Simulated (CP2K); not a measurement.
# CH4B2O (SMILES BB1CO1): a first try and a second

Aim: a single-point energy of CH4B2O at GFN2-xTB.

Program for the calculation: CP2K 2026.2.

3 further runs of the same task are left out: 2 that didn't finish, 1 set aside as unsound or not needed.

**1. The system as given**

CH4B2O: 8 atoms, total charge 0, spin state singlet. SMILES: `BB1CO1`. Geometry: relaxed at GFN2-xTB.

Bond lengths: B1–B2 1.601 Å, B2–C3 1.539 Å, B2–O4 1.330 Å, C3–O4 1.431 Å, B1–H5 1.171 Å, B1–H6 1.171 Å, C3–H7 1.084 Å, C3–H8 1.084 Å. Some angles: B1–B2–C3 150.5°, B1–B2–O4 150.2°, C3–B2–O4 59.3°, B2–C3–O4 53.0°, B2–O4–C3 67.6°, B2–B1–H5 122.2°, B2–B1–H6 122.0°, B2–C3–H7 122.2°, B2–C3–H8 122.3°, O4–C3–H7 113.5°.

**2. Try one**

File mol.inp:

```
&GLOBAL
   PROJECT_NAME mol
   RUN_TYPE ENERGY
   PRINT_LEVEL MEDIUM
&END GLOBAL

&FORCE_EVAL
   METHOD QS
   &DFT
      CHARGE 0
      MULTIPLICITY 1
      &QS
         METHOD XTB
         EPS_DEFAULT 1.0E-10
         &XTB
            GFN_TYPE TBLITE
            &TBLITE
               METHOD GFN2
            &END TBLITE
            CHECK_ATOMIC_CHARGES F
         &END XTB
      &END QS
      &POISSON
         PERIODIC NONE
         POISSON_SOLVER ANALYTIC
      &END POISSON
      &SCF
         SCF_GUESS ATOMIC
         EPS_SCF 1.0E-06
         MAX_SCF 50
         ADDED_MOS 8
         &DIAGONALIZATION
            ALGORITHM STANDARD
         &END DIAGONALIZATION
         &MIXING
            METHOD DIRECT_P_MIXING
            ALPHA 0.4
         &END MIXING
      &END SCF
      &PRINT
         &MOMENTS
            PERIODIC F
            REFERENCE COM
            MAX_MOMENT 1
         &END MOMENTS
         &MO ON
            ENERGIES T
            OCCUPATION_NUMBERS T
            NDIGITS 6
            &EACH
               QS_SCF 0
            &END EACH
            ADD_LAST NUMERIC
         &END MO
         &HIRSHFELD OFF
         &END HIRSHFELD
      &END PRINT
   &END DFT
   &SUBSYS
      &CELL
         ABC [angstrom] 10.8 11.4 10.6
         PERIODIC NONE
      &END CELL
      &COORD
         B     -0.999770     1.248570    -0.325600
         B     -0.204800    -0.132770    -0.177230
         C      0.971290    -0.947620     0.389410
         O     -0.080880    -1.427600    -0.453380
         H     -0.755410     2.021690    -1.170440
         H     -1.829360     1.572040     0.434770
         H      0.953220    -1.371220     1.386850
         H     -0.555410     2.021690    -1.170440
      &END COORD
      &TOPOLOGY
         &CENTER_COORDINATES
         &END CENTER_COORDINATES
      &END TOPOLOGY
   &END SUBSYS
&END FORCE_EVAL
```

Command:

```sh
$ OMP_NUM_THREADS=1 cp2k.psmp mol.inp > mol.out
```

The log of the run:

```text
CP2K| version string:                                       CP2K version 2026.2
[...]
 GLOBAL| Method name                                                        CP2K
[...]
 GLOBAL| Run type                                                         ENERGY
[...]
                             - Atoms:                                          8
[...]
                             - Spherical basis functions:                     20
[...]
 *** WARNING in particle_methods.F:720 :: The distance between the atoms 5 ***
 *** and 8 is only 0.200 angstrom and thus smaller than the threshold of   ***
 *** 0.500 angstrom                                                        ***
[...]
 Number of electrons:                                                         20
[...]
  *** SCF run converged in    21 steps ***
[...]
  Fermi energy:                                                -0.27801296624707
[...]
 TB_DIPOLE| Moment [Debye]         -1.13645233       4.97550716      -1.42587145
 TB_DIPOLE| Derivative [a.u.]       0.00000000       0.00000000       0.00000000
[...]
 ENERGY| Total FORCE_EVAL ( QS ) energy [hartree]             -9.140869666255464
[...]
```

It took 0.42 s on 1 thread of Arm Neoverse N1, shared host; peak memory 0.14 GiB.

**3. Reading the log**

It ran to the end. The result can't be trusted all the same.

Cause: two atoms lie on top of or far too near each other. As the program read them, the closest atoms are 0.20 Å apart, against 1.08 Å in the sound input.

**4. The mended input**

File calc.inp:

```
&FORCE_EVAL
  METHOD QS
  &DFT
    CHARGE 0
    MULTIPLICITY 1
    ! Quickstep
    &QS
      METHOD XTB
      EPS_DEFAULT 1.0E-10
      &XTB
        GFN_TYPE TBLITE
        &TBLITE
          METHOD GFN2
        &END TBLITE
        CHECK_ATOMIC_CHARGES F
      &END XTB
    &END QS
    &POISSON
      PERIODIC NONE
      POISSON_SOLVER ANALYTIC
    &END POISSON
    ! self-consistent field
    &SCF
      SCF_GUESS ATOMIC
      EPS_SCF 1.0E-06
      MAX_SCF 150
      ADDED_MOS 8
      EPS_DIIS 0.01
      &DIAGONALIZATION
        ALGORITHM STANDARD
      &END DIAGONALIZATION
      &MIXING
        METHOD DIRECT_P_MIXING
        ALPHA 0.4
      &END MIXING
    &END SCF
    ! extra output
    &PRINT
      &MOMENTS
        PERIODIC F
        REFERENCE COM
        MAX_MOMENT 1
      &END MOMENTS
      &MO ON
        ENERGIES T
        OCCUPATION_NUMBERS T
        NDIGITS 6
        &EACH
          QS_SCF 0
        &END EACH
        ADD_LAST NUMERIC
      &END MO
      &HIRSHFELD OFF
      &END HIRSHFELD
    &END PRINT
  &END DFT
  &SUBSYS
    ! box in angstrom
    &CELL
      ABC [angstrom] 11.8 11.4 10.6
      PERIODIC NONE
    &END CELL
    &COORD
      B     -0.999770     1.248570    -0.325600
      B     -0.204800    -0.132770    -0.177230
      C      0.971290    -0.947620     0.389410
      O     -0.080880    -1.427600    -0.453380
      H     -0.755410     2.021690    -1.170440
      H     -1.829360     1.572040     0.434770
      H      0.953220    -1.371220     1.386850
      H      1.945720    -0.963080    -0.084370
    &END COORD
    &TOPOLOGY
      &CENTER_COORDINATES
      &END CENTER_COORDINATES
    &END TOPOLOGY
  &END SUBSYS
&END FORCE_EVAL

&GLOBAL
  PROJECT_NAME calc
  RUN_TYPE ENERGY
  PRINT_LEVEL MEDIUM
&END GLOBAL
```

Command:

```sh
$ OMP_NUM_THREADS=1 cp2k.psmp calc.inp > calc.out
```

The log of the run:

```text
CP2K| version string:                                       CP2K version 2026.2
[...]
 GLOBAL| Method name                                                        CP2K
[...]
 GLOBAL| Run type                                                         ENERGY
[...]
                             - Atoms:                                          8
[...]
                             - Spherical basis functions:                     20
[...]
 Number of electrons:                                                         20
[...]
  *** SCF run converged in    16 steps ***
[...]
  Fermi energy:                                                -0.30475139626622
[...]
 TB_DIPOLE| Moment [Debye]          0.26669319       1.51842676       0.59986223
 TB_DIPOLE| Derivative [a.u.]       0.00000000       0.00000000       0.00000000
[...]
 ENERGY| Total FORCE_EVAL ( QS ) energy [hartree]            -10.679855974620438
[...]
```

It took 0.4 s on 1 thread of Arm Neoverse N1, shared host; peak memory 0.14 GiB.

**5. Results**

Level: GFN2-xTB.

| quantity | value |
| --- | --- |
| total energy | -10.67986 Eh |
| dipole moment (from atomic charges alone) | 1.65 D |
| HOMO energy | -10.78 eV |
| LUMO energy | -7.40 eV |
| HOMO–LUMO gap | 3.38 eV |

In words: The first attempt's energy was +41.878 eV off this one. The dipole comes from point charges on the atoms alone, without atomic dipoles, so it is partial.
